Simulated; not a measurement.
# Ti3C2: a trial structure relaxed

Aim: relax a trial structure of Ti3C2 and see where it ends.

Computed with an electronic-structure code (DFT PBE, scalar-relativistic, plane waves, PAW, unless a step's input says otherwise).

## 1. The structure to begin with

The structure is hexagonal, space group P6mm (No. 183). The conventional cell has a = 4.331 Å, b = 4.331 Å, c = 4.610 Å, α = 90.00°, β = 90.00°, γ = 120.00°. Ti (site symmetry 3m) has 2 C at 2.16 to 2.45 Å as nearest neighbours. Around Ti (site symmetry 6mm) lie 6 Ti at 2.56 Å. C (site symmetry 3m) has 2 Ti at 2.16 to 2.45 Å as nearest neighbours.

Coordinates:

```
CELL_PARAMETERS angstrom
4.33110 0.00000 0.00000
-2.16555 3.75085 0.00000
0.00000 0.00000 4.60950
ATOMIC_POSITIONS crystal
Ti 0.33333 0.66667 0.57266
Ti 0.66667 0.33333 0.57266
Ti 0.00000 0.00000 0.45553
C 0.33333 0.66667 0.10473
C 0.66667 0.33333 0.10473
```

Recipe of the guess: random cell by space group and Wyckoff sites (P6mm, No. 183). Its size is a rough estimate.

## 2. Probe: one point on a coarse mesh

The input, input.yaml:

```yaml
crystal:
  lattice:
    - [4.33110442, 0.0, 0.0]
    - [-2.16555221, 3.75084645, 0.0]
    - [0.0, 0.0, 4.60950387]
  atoms:
    - { symbol: Ti, position: [0.33333333, 0.66666667, 0.57265724] }
    - { symbol: Ti, position: [0.66666667, 0.33333333, 0.57265724] }
    - { symbol: Ti, position: [0.0, 0.0, 0.45552827] }
    - { symbol: C, position: [0.33333333, 0.66666667, 0.10472944] }
    - { symbol: C, position: [0.66666667, 0.33333333, 0.10472944] }
basis:
  ecutwfc: 420
kpoints:
  mp_grid: { grid: [6, 6, 4] }
hamiltonian:
  xc: pbe
scf:
  occupations: { method: gaussian, width: 0.1 }
  lower_state_search: "off"
output:
  forces: true
  stress: true
  eigenvalues: true
```

Command:

```sh
$ dft run input.yaml --threads 1 --pin off --max-ram 2560MiB --backend cpu --events-out ev --progress --plain --runs-dir out
```

The program printed (excerpt; [...] marks lines left out):

```text
[...]
SCF converged after 8 iterations
Free energy (F): -7991.539965 eV
[...]
E sigma→0 (E₀):  -7991.514876 eV
Entropy (-TS):   -0.050178 eV (-10.036 meV/atom)
Fermi energy:    10.324240 eV
[...]
--- Forces (eV/Å), atoms counted from 1 ---
  atom   1  Ti     0.00000000     0.00000000     1.67915480
  atom   2  Ti     0.00000000    -0.00000000     1.67915480
  atom   3  Ti     0.00000000     0.00000000    -2.93073426
  atom   4  C      0.00000000     0.00000000    -0.21354781
  atom   5  C      0.00000000    -0.00000000    -0.21354781
[...]
--- Stress (GPa, compression-positive) ---
       16.001370       0.000000       0.000000
       -0.000000      16.001370       0.000000
       -0.000000       0.000000     -29.985383
  P = ⅓ Tr σ = 0.6725 GPa (6.725 kbar)
--- Band table (eV; the first three rows and the last of 21) ---
  k-point 0: bands = ["-46.4233", "-45.7973", "-45.5289", "-22.8571", "-22.8327", "-22.8327", "-22.5551", "-22.5551", "-22.0813", "-21.8384", "-21.4781", "-21.4781", "-0.7569", "3.5619", "7.2168", "7.8447", "7.9624", "7.9624", "9.7532", "9.7532", "10.4814", "10.4814", "10.6405", [...]
[...]
```

It took 4.1 s on 1 thread of Intel Xeon Platinum 8259CL at 2.50GHz (Skylake/Cascade Lake), shared host; peak memory 0.38 GiB.

The probe gives pressure 0.7 GPa, largest force 2.93 eV/Å, gap on this mesh none (metal). A cheap, loose relaxation comes first.

## 3. A loose first relaxation

Edit input.yaml of step 2 so:

```diff
@@ -24 +24,6 @@
   eigenvalues: true
+relax:
+  adjacent_minimum: "off"
+  f_tol: 0.04
+  max_steps: 70
+  cell: { stress_tol: 0.4 }
```

Command:

```sh
$ dft run input.yaml --threads 1 --pin off --max-ram 2560MiB --backend cpu --events-out ev --progress --plain --runs-dir out
```

The program printed:

```text
Warning: RAYON_NUM_THREADS=1 ignored (pool sized by the plan → 1); use --threads N
Engine: dft, x86_64-unknown-linux-gnu
Pseudopotentials: kind: paw
Pseudopotential: Ti, paw, valence charge 12, recommended cutoff 420 eV (normal), Ti.paw
Pseudopotential: C, paw, valence charge 4, recommended cutoff 420 eV (normal), C.paw
Functional definition: PBE
  parameter kappa = 0.804
  parameter beta = 0.06672455060314922
  exchange = pbe_x(kappa = kappa, mu = beta*pi^2/3)
  correlation = pbe_c(beta = beta)
Crystal: 5 atoms, lattice volume = 74.883 Å³
Basis set: ecut = 420 eV, 1461 PW (Γ), exchange–correlation on 60×60×64 points (8 copies of the dense FFT grid, shifted against one another)
Bands: 27, of which v1, the nominal top of the filled ones, is band 22 counted from 1 (21 counted from 0)
Symmetry: 12 space group operations
Space group: P6mm (ITA 183), of the structure as read, at distance tolerance 4.2e-5 Å
k-points: 21 of 144 (time reversal used)
Non-local potential: Ti, projectors of the file, l = 0: 3, l = 1: 2, l = 2: 3, l = 3: 1
Non-local potential: C, projectors of the file, l = 0: 2, l = 1: 2, l = 2: 1
PAW form: soft (Blöchl's): semilocal exchange-correlation on the pseudo side does not see the compensation charge
PAW one-centre angular grid: Ti, 590 points (default); XC on 64 Gauss nodes
PAW one-centre angular grid: C, 110 points (default); XC on 64 Gauss nodes
Initial density: superposition of atomic densities (neutral atoms: chi_scale 0, normalization atom), corrected by the library's trained network
Initial wavefunctions: pseudopotential atomic-orbital guess
Functional: x = pbe(κ = 0.804, μ = 0.2195149727645171), c = pbe(β = 0.06672455060314922)
SCF iter   1: F=—  HF=-7991.559009 eV  |F-HF|=—  |Δ(HF+E_count)|=         —  Δρ=1.14e-2  dr2=1.32e-1  ethr=1.77e-3  ⟨swp⟩=4.6  Hψ=2397  notcnv=0
preconditioner: auto → LDOS  [metal: Δε(μ)=0.013 eV  Ē_g=4.240 eV  σ=0.100 eV  W_gap=0.07  n_scr=20 (ndim 8)  ℏωp=19.2 eV  f_vac=0.010  D(μ)=10.22/eV (n_scr^D=144)  β→1.0]
SCF iter   2: F=—  HF=-7991.545427 eV  |F-HF|=—  |Δ(HF+E_count)|=   1.36e-2  Δρ=6.51e-3  dr2=2.66e-2  ethr=3.00e-4  ⟨swp⟩=2.0  Hψ=1037  notcnv=0  defer=1
preconditioner: auto → Kerker (q_TF=auto, 2.497 Å⁻¹)  [metal: Δε(μ)=0.016 eV  Ē_g=4.205 eV  σ=0.100 eV  W_gap=0.09  n_scr=20 (ndim 8)  ℏωp=19.2 eV  f_vac=0.007  D(μ)=9.82/eV (n_scr^D=144)  β→0.5]
SCF iter   3: F=—  HF=-7991.541304 eV  |F-HF|=—  |Δ(HF+E_count)|=   4.12e-3  Δρ=4.85e-3  dr2=2.62e-2  ethr=6.05e-5  ⟨swp⟩=2.1  Hψ=1043  notcnv=0  defer=1
SCF iter   4: F=—  HF=-7991.539432 eV  |F-HF|=—  |Δ(HF+E_count)|=   1.87e-3  Δρ=1.35e-3  dr2=7.70e-4  ethr=5.96e-5  ⟨swp⟩=2.0  Hψ=646  notcnv=0  defer=1
SCF iter   5: F=—  HF=-7991.539963 eV  |F-HF|=—  |Δ(HF+E_count)|=   5.31e-4  Δρ=1.98e-4  dr2=2.56e-5  ethr=1.75e-6  ⟨swp⟩=2.6  Hψ=956  notcnv=0  defer=1
SCF iter   6: F=—  HF=-7991.539964 eV  |F-HF|=—  |Δ(HF+E_count)|=   7.17e-8  Δρ=6.33e-5  dr2=2.68e-6  ethr=5.81e-8  ⟨swp⟩=2.1  Hψ=849  notcnv=0
SCF iter   7: F=—  HF=-7991.539965 eV  |F-HF|=—  |Δ(HF+E_count)|=   1.51e-6  Δρ=2.20e-5  dr2=6.00e-7  ethr=6.10e-9  ⟨swp⟩=2.0  Hψ=733  notcnv=0
SCF iter   8: F=-7991.539965 eV  HF=-7991.539965 eV  |F-HF|=9.65e-9  |Δ(HF+E_count)|=   1.97e-7  Δρ=7.71e-6  dr2=7.03e-8  ethr=2.27e-10  ⟨swp⟩=3.3  Hψ=2154  notcnv=0
SCF 1 converged in 8 iterations: F = -7991.539965 eV  dr2 = 7.03e-8
relax step   1: F+E_penalty+E_count = -7991.53996525 eV  Δ(F+E_penalty+E_count) = +0.000e0 eV  max|allowed force component| = 2.931e0 eV/Å  Δτ_max = 0.0000 Å  P = +0.672 GPa  Ω = 74.883 Å³  (8 SCF iters, dr2 threshold 1.00e-7 eV, accepted)
Crystal: 5 atoms, lattice volume = 73.708 Å³
Basis set: ecut = 420 eV, 1497 PW (Γ), exchange–correlation on 60×60×64 points (8 copies of the dense FFT grid, shifted against one another)
Initial density: handed on by an earlier stage of this run
Initial wavefunctions: those handed on with the density
iter 1 solved again at ethr=2.85e-3 eV; its pass at ethr=3.10e-3 eV (dr2=1.26e0 eV) is discarded
SCF iter   1: F=—  HF=-7993.238579 eV  |F-HF|=—  |Δ(HF+E_count)|=         —  Δρ=2.92e-2  dr2=1.27e0  ethr=2.85e-3  ⟨swp⟩=1.0  Hψ=3403  notcnv=0
preconditioner: auto → Kerker (q_TF=auto, 2.504 Å⁻¹)  [metal: Δε(μ)=0.009 eV  Ē_g=4.331 eV  σ=0.100 eV  W_gap=0.05  n_scr=20 (ndim 8)  ℏωp=19.3 eV  f_vac=0.000  D(μ)=7.64/eV (n_scr^D=84)]
SCF iter   2: F=—  HF=-7993.107752 eV  |F-HF|=—  |Δ(HF+E_count)|=   1.31e-1  Δρ=1.18e-2  dr2=1.93e-1  ethr=2.85e-3  ⟨swp⟩=2.1  Hψ=668  notcnv=0
SCF iter   3: F=—  HF=-7993.083333 eV  |F-HF|=—  |Δ(HF+E_count)|=   2.44e-2  Δρ=2.40e-3  dr2=4.01e-3  ethr=4.38e-4  ⟨swp⟩=2.0  Hψ=769  notcnv=0
SCF iter   4: F=—  HF=-7993.083316 eV  |F-HF|=—  |Δ(HF+E_count)|=   1.70e-5  Δρ=5.95e-4  dr2=2.67e-4  ethr=9.10e-6  ⟨swp⟩=2.0  Hψ=783  notcnv=0
SCF iter   5: F=—  HF=-7993.083394 eV  |F-HF|=—  |Δ(HF+E_count)|=   7.80e-5  Δρ=1.63e-4  dr2=2.27e-5  ethr=6.06e-7  ⟨swp⟩=2.0  Hψ=733  notcnv=0
SCF iter   6: F=—  HF=-7993.083405 eV  |F-HF|=—  |Δ(HF+E_count)|=   1.11e-5  Δρ=6.07e-5  dr2=3.76e-6  ethr=5.16e-8  ⟨swp⟩=2.1  Hψ=814  notcnv=0
SCF iter   7: F=-7993.083406 eV  HF=-7993.083406 eV  |F-HF|=1.32e-7  |Δ(HF+E_count)|=   8.45e-7  Δρ=1.57e-5  dr2=3.38e-7  ethr=1.14e-9  ⟨swp⟩=3.6  Hψ=2346  notcnv=0
SCF 2 converged in 7 iterations: F = -7993.083406 eV  dr2 = 3.38e-7
relax step   2: F+E_penalty+E_count = -7993.08340577 eV  Δ(F+E_penalty+E_count) = -1.543e0 eV  max|allowed force component| = 3.152e0 eV/Å  Δτ_max = 0.1615 Å  P = -0.079 GPa  Ω = 73.708 Å³  energy of the carried Pulay correction = +9.814e-4 eV  (7 SCF iters, dr2 threshold 5.00e-7 eV, accepted)
Crystal: 5 atoms, lattice volume = 72.731 Å³
Basis set: ecut = 420 eV, 1413 PW (Γ), exchange–correlation on 60×60×64 points (8 copies of the dense FFT grid, shifted against one another)
iter 1 solved again at ethr=2.64e-3 eV; its pass at ethr=3.10e-3 eV (dr2=1.16e0 eV) is discarded
SCF iter   1: F=—  HF=-7994.336101 eV  |F-HF|=—  |Δ(HF+E_count)|=         —  Δρ=2.89e-2  dr2=1.17e0  ethr=2.64e-3  ⟨swp⟩=1.0  Hψ=3730  notcnv=0
preconditioner: auto → Kerker (q_TF=auto, 2.509 Å⁻¹)  [metal: Δε(μ)=0.022 eV  Ē_g=4.352 eV  σ=0.100 eV  W_gap=0.12  n_scr=20 (ndim 8)  ℏωp=19.5 eV  f_vac=0.000  D(μ)=8.67/eV (n_scr^D=132)]
SCF iter   2: F=—  HF=-7994.208439 eV  |F-HF|=—  |Δ(HF+E_count)|=   1.28e-1  Δρ=1.16e-2  dr2=1.77e-1  ethr=2.64e-3  ⟨swp⟩=2.0  Hψ=653  notcnv=0
SCF iter   3: F=—  HF=-7994.186665 eV  |F-HF|=—  |Δ(HF+E_count)|=   2.18e-2  Δρ=2.33e-3  dr2=3.33e-3  ethr=4.02e-4  ⟨swp⟩=2.0  Hψ=815  notcnv=0
SCF iter   4: F=—  HF=-7994.186672 eV  |F-HF|=—  |Δ(HF+E_count)|=   7.06e-6  Δρ=4.03e-4  dr2=1.13e-4  ethr=7.57e-6  ⟨swp⟩=2.0  Hψ=803  notcnv=0
SCF iter   5: F=—  HF=-7994.186696 eV  |F-HF|=—  |Δ(HF+E_count)|=   2.40e-5  Δρ=1.29e-4  dr2=1.37e-5  ethr=2.56e-7  ⟨swp⟩=3.0  Hψ=1053  notcnv=0
SCF iter   6: F=—  HF=-7994.186698 eV  |F-HF|=—  |Δ(HF+E_count)|=   1.45e-6  Δρ=3.28e-5  dr2=9.14e-7  ethr=3.12e-8  ⟨swp⟩=2.0  Hψ=905  notcnv=0
SCF iter   7: F=-7994.186698 eV  HF=-7994.186698 eV  |F-HF|=2.69e-8  |Δ(HF+E_count)|=   1.12e-7  Δρ=8.72e-6  dr2=7.74e-8  ethr=1.14e-9  ⟨swp⟩=6.2  Hψ=2667  notcnv=0
SCF 3 converged in 7 iterations: F = -7994.186698 eV  dr2 = 7.74e-8
relax step   3: F+E_penalty+E_count = -7994.18669773 eV  Δ(F+E_penalty+E_count) = -1.103e0 eV  max|allowed force component| = 3.394e0 eV/Å  Δτ_max = 0.1952 Å  P = -0.745 GPa  Ω = 72.731 Å³  energy of the carried Pulay correction = +1.809e-3 eV  (7 SCF iters, dr2 threshold 5.00e-7 eV, accepted)
[... 12 lines left out ...]
relax step   4: F+E_penalty+E_count = -7994.98269422 eV  Δ(F+E_penalty+E_count) = -7.960e-1 eV  max|allowed force component| = 3.100e0 eV/Å  Δτ_max = 0.1960 Å  P = -2.357 GPa  Ω = 71.955 Å³  energy of the carried Pulay correction = +2.475e-3 eV  (7 SCF iters, dr2 threshold 5.00e-7 eV, accepted)
[... 11 lines left out ...]
relax step   5: F+E_penalty+E_count = -7995.62898226 eV  Δ(F+E_penalty+E_count) = -6.463e-1 eV  max|allowed force component| = 2.475e0 eV/Å  Δτ_max = 0.1951 Å  P = -3.740 GPa  Ω = 70.728 Å³  energy of the carried Pulay correction = +3.542e-3 eV  (7 SCF iters, dr2 threshold 5.00e-7 eV, accepted)
[... 11 lines left out ...]
relax step   6: F+E_penalty+E_count = -7996.15735454 eV  Δ(F+E_penalty+E_count) = -5.284e-1 eV  max|allowed force component| = 1.644e0 eV/Å  Δτ_max = 0.2000 Å  P = -2.129 GPa  Ω = 67.687 Å³  energy of the carried Pulay correction = +6.265e-3 eV  (6 SCF iters, dr2 threshold 5.00e-7 eV, accepted)
[... 12 lines left out ...]
relax step   7: F+E_penalty+E_count = -7996.44392387 eV  Δ(F+E_penalty+E_count) = -2.866e-1 eV  max|allowed force component| = 7.943e-1 eV/Å  Δτ_max = 0.2000 Å  P = -0.981 GPa  Ω = 66.005 Å³  energy of the carried Pulay correction = +7.822e-3 eV  (7 SCF iters, dr2 threshold 5.00e-7 eV, accepted)
[... 11 lines left out ...]
relax step   8: F+E_penalty+E_count = -7996.53847390 eV  Δ(F+E_penalty+E_count) = -9.455e-2 eV  max|allowed force component| = 2.308e-2 eV/Å  Δτ_max = 0.2000 Å  P = +0.188 GPa  Ω = 65.234 Å³  energy of the carried Pulay correction = +8.548e-3 eV  (6 SCF iters, dr2 threshold 5.00e-7 eV, accepted)
[... 12 lines left out ...]
relax step   9: F+E_penalty+E_count = -7996.53861912 eV  Δ(F+E_penalty+E_count) = -1.452e-4 eV  max|allowed force component| = 2.531e-3 eV/Å  Δτ_max = 0.0051 Å  P = -0.008 GPa  Ω = 65.290 Å³  energy of the carried Pulay correction = +8.495e-3 eV  (6 SCF iters, dr2 threshold 5.00e-7 eV, accepted)
Basis set: ecut = 420 eV, 1267 PW (Γ), exchange–correlation on 60×60×60 points (8 copies of the dense FFT grid, shifted against one another)
Initial wavefunctions: pseudopotential atomic-orbital guess (no wavefunctions were taken with the density)
iter 1 solved again at ethr=1.08e-7 eV; its pass at ethr=3.10e-3 eV (dr2=4.77e-5 eV) is discarded
SCF iter   1: F=—  HF=-7996.533332 eV  |F-HF|=—  |Δ(HF+E_count)|=         —  Δρ=3.53e-4  dr2=1.28e-5  ethr=1.08e-7  ⟨swp⟩=3.0  Hψ=3520  notcnv=0
preconditioner: auto → Kerker (q_TF=auto, 2.555 Å⁻¹)  [metal: Δε(μ)=0.032 eV  Ē_g=4.509 eV  σ=0.100 eV  W_gap=0.18  n_scr=20 (ndim 8)  ℏωp=20.6 eV  f_vac=0.000  D(μ)=6.77/eV (n_scr^D=82)]
SCF iter   2: F=—  HF=-7996.533308 eV  |F-HF|=—  |Δ(HF+E_count)|=   2.38e-5  Δρ=1.85e-4  dr2=2.92e-6  ethr=2.90e-8  ⟨swp⟩=2.6  Hψ=830  notcnv=0
SCF iter   3: F=—  HF=-7996.533326 eV  |F-HF|=—  |Δ(HF+E_count)|=   1.71e-5  Δρ=3.01e-5  dr2=1.01e-7  ethr=6.64e-9  ⟨swp⟩=2.0  Hψ=757  notcnv=0
iter 4 did not close the SCF: its close was put off for the readings that it lacked (scf_convergence_deferred on its scf_iter line)
SCF iter   4: F=-7996.533326 eV  HF=-7996.533326 eV  |F-HF|=1.13e-9  |Δ(HF+E_count)|=   1.70e-7  Δρ=2.56e-6  dr2=1.70e-9  ethr=2.28e-10  ⟨swp⟩=2.1  Hψ=955  notcnv=0
iter 5 did not close the SCF: its close was put off for the readings that it lacked (scf_convergence_deferred on its scf_iter line)
SCF iter   5: F=-7996.533326 eV  HF=-7996.533326 eV  |F-HF|=1.80e-10  |Δ(HF+E_count)|=   1.72e-9  Δρ=8.85e-7  dr2=4.42e-10  ethr=3.86e-12  ⟨swp⟩=2.4  Hψ=882  notcnv=0
SCF iter   6: F=-7996.533326 eV  HF=-7996.533326 eV  |F-HF|=2.00e-11  |Δ(HF+E_count)|=  7.28e-12  Δρ=2.08e-7  dr2=3.35e-11  ethr=1.00e-12  ⟨swp⟩=1.6  Hψ=1738  notcnv=0
SCF 10 converged in 6 iterations: F = -7996.533326 eV  dr2 = 3.35e-11
relax step  10: F+E_penalty+E_count = -7996.53332568 eV  Δ(F+E_penalty+E_count) = +5.293e-3 eV  max|allowed force component| = 2.530e-3 eV/Å  Δτ_max = 0.0000 Å  P = -0.079 GPa  Ω = 65.290 Å³  stress off target by 1.01e-1 GPa  SCF on the basis re-selected at this cell (its energy is not comparable with the rows above)  (6 SCF iters)
basis re-selected at this cell: Δ(F+E_penalty+E_count) = +5.293e-3 eV, ΔP = -0.070 GPa vs the last step (what re-selecting the basis moved, of the pressure what is left beyond the Pulay correction that the steps carried, after the strain that the cell walked since its last selection, with what the two solves' SCF thresholds leave and, on support functions, any second-order correction that the steps lacked; it is no measure of the basis error at this ecutwfc). The dense FFT grid was sized anew with the basis: this SCF ran on 30×30×30 points, the steps before it on 30×30×32, so part of this shift can come from that change (see relax.cell in the input reference). This SCF's stress stands 1.01e-1 GPa from its target on what of the cell is left free (relax.cell.stress_tol is 4.00e-1 GPa) and its largest allowed force component is 2.53e-3 eV/Å (relax.f_tol is 4.00e-2 eV/Å): within both
SCF converged after 6 iterations
Free energy (F): -7996.533326 eV
Harris-Foulkes:  -7996.533326 eV  (|F-HF|=2.00e-11)
Internal energy: -7996.499522 eV  (E = F + TS)
E sigma→0 (E₀):  -7996.516424 eV
Entropy (-TS):   -0.033804 eV (-6.761 meV/atom)
Fermi energy:    12.296608 eV
--- Per-component energies (eV) ---
  E_band       = -452.129801
  E_kinetic    = 987.784655
  E_local      = -2690.603353  (includes V_loc(G=0)·N_el)
  E_nonlocal   = 80.586120
  E_hartree    = 1089.274410
  E_xc         = -387.268036
  E_vxc        = -483.349723  (∫ρ·V_xc dr)
  E_paw        = -3340.268485  (= ΣΔE_a)
  E_vpaw       = -525.096656  (= ΣTr[D̂ρ^β])
  E_aug_tail   = 0.000398  (compensation charges beyond the density's cutoff)
  E_ewald      = -3736.005230
  E_smearing   = -0.033804  (= −TS)
  E_closure    = -0.000000  (closes the sum)
  Σ components = -7996.533326   (vs F -7996.533326, Δ=0.00e0)
--- Forces (eV/Å), atoms counted from 1 ---
  atom   1  Ti     0.00000000     0.00000000     0.00195071
  atom   2  Ti     0.00000000    -0.00000000     0.00195071
  atom   3  Ti     0.00000000    -0.00000000     0.00115814
  atom   4  C      0.00000000     0.00000000    -0.00252937
  atom   5  C     -0.00000000    -0.00000000    -0.00252937
  max |Σ_I F_I| component: 8.28e-7 eV/Å
--- Stress (GPa, compression-positive) ---
       -0.101042      -0.000000      -0.000000
       -0.000000      -0.101042       0.000000
        0.000000       0.000000      -0.033732
  P = ⅓ Tr σ = -0.0786 GPa (-0.786 kbar)
--- Band table (eV; the first three rows and the last of 21) ---
  k-point 0: bands = ["-44.6419", "-43.9302", "-43.5881", "-21.0087", "-20.7882", "-20.7882", "-20.6468", "-20.6468", "-20.0854", "-19.8277", "-19.7588", "-19.7588", "0.4381", "4.9753", "8.7722", "8.7722", "9.1719", "10.6334", "11.8631", "11.8631", "12.7508", "12.7508", "12.9230", "12.9230", "13.7301", "13.7301", "13.9499"]
  k-point 1: bands = ["-44.6412", "-43.9306", "-43.5881", "-21.0077", "-20.7856", "-20.7856", "-20.6455", "-20.6455", "-20.1026", "-19.8322", "-19.7607", "-19.7607", "0.8816", "5.4933", "8.3352", "8.3352", "8.5707", "10.0290", "11.7311", "11.7311", "11.9432", "12.5000", "12.5000", "13.3207", "13.3207", "14.0684", "14.0684"]
  k-point 2: bands = ["-44.6406", "-43.9309", "-43.5881", "-21.0066", "-20.7830", "-20.7830", "-20.6442", "-20.6442", "-20.1200", "-19.8367", "-19.7627", "-19.7627", "1.4392", "6.2401", "7.3848", "7.9955", "7.9955", "10.2269", "10.2860", "11.6421", "11.6421", "12.1273", "12.1273", "13.4800", "13.4800", "13.9995", "14.7373"]
  k-point 20: bands = ["-44.6400", "-43.7616", "-43.7616", "-21.0453", "-20.8025", "-20.8025", "-20.7278", "-20.2061", "-20.2061", "-19.9668", "-19.9668", "-19.6301", "3.2487", "3.2487", "7.1277", "8.7621", "8.7621", "10.5448", "10.8691", "10.8691", "12.0829", "12.0829", "13.3060", "13.3060", "13.4855", "14.0287", "14.1395"]
--- Relaxed structure (9 steps of the walk, 9 accepted, 1 SCFs on fresh bases) ---
  F+E_penalty+E_count = -7996.53332568 eV   max|allowed force component| = 2.530e-3 eV/Å   (the final SCF, on the basis selected at the relaxed cell)
  cell:  # Å, volume = 65.2898 Å³
    - [4.302192572184305, 6.596656098993817e-35, 3.957993659396291e-34]
    - [-2.1510962860921525, 3.7258080594843253, -1.1690878824687086e-33]
    - [4.212409891643155e-34, -1.1935161359655607e-33, 4.073192283868064]
  atoms:
    - { symbol: Ti, position: [0.33333333333333326, 0.6666666666666665, 0.6620572787399331] }
    - { symbol: Ti, position: [0.6666666666666665, 0.33333333333333326, 0.6620572787399331] }
    - { symbol: Ti, position: [-3.930390140967847e-34, 3.5086803618267765e-35, 0.16200759618346305] }
    - { symbol: C, position: [0.33333333333333326, 0.6666666666666665, 0.16208973816833563] }
    - { symbol: C, position: [0.6666666666666665, 0.33333333333333326, 0.16208973816833563] }
```

Wall time 46 s (1 thread of Intel Xeon Platinum 8259CL at 2.50GHz (Skylake/Cascade Lake), shared host); peak memory 0.39 GiB.

Step by step:

```csv
step,E - E(step 1) (eV/cell),largest force component (eV/Å),pressure (GPa),volume (Å³)
1,0.0000,2.9308,0.67,74.88
2,-1.5434,3.1518,-0.08,73.71
3,-2.6467,3.3944,-0.75,72.73
4,-3.4427,3.1003,-2.36,71.96
5,-4.0890,2.4753,-3.74,70.73
6,-4.6174,1.6438,-2.13,67.69
7,-4.9040,0.7943,-0.98,66.01
8,-4.9985,0.0231,0.19,65.23
9,-4.9987,0.0025,-0.01,65.29
10,-4.9934,0.0025,-0.08,65.29
```

Step 1 is the start. Step 10 repeats the geometry before it on a plane-wave basis chosen anew for that cell, so its energy need not be comparable with the rows above.

|  | before | after | change |
| --- | --- | --- | --- |
| a (Å) | 4.331 | 4.302 | -0.7 % |
| b (Å) | 4.331 | 4.302 | -0.7 % |
| c (Å) | 4.610 | 4.073 | -11.6 % |
| volume (Å³/atom) | 14.98 | 13.06 | -12.8 % |
| shortest distance (Å) | 2.157 | 2.036 | -5.6 % |
| space group (0.01 Å) | P6mm | P6/mmm | changed |

[end of part 1 of 2]
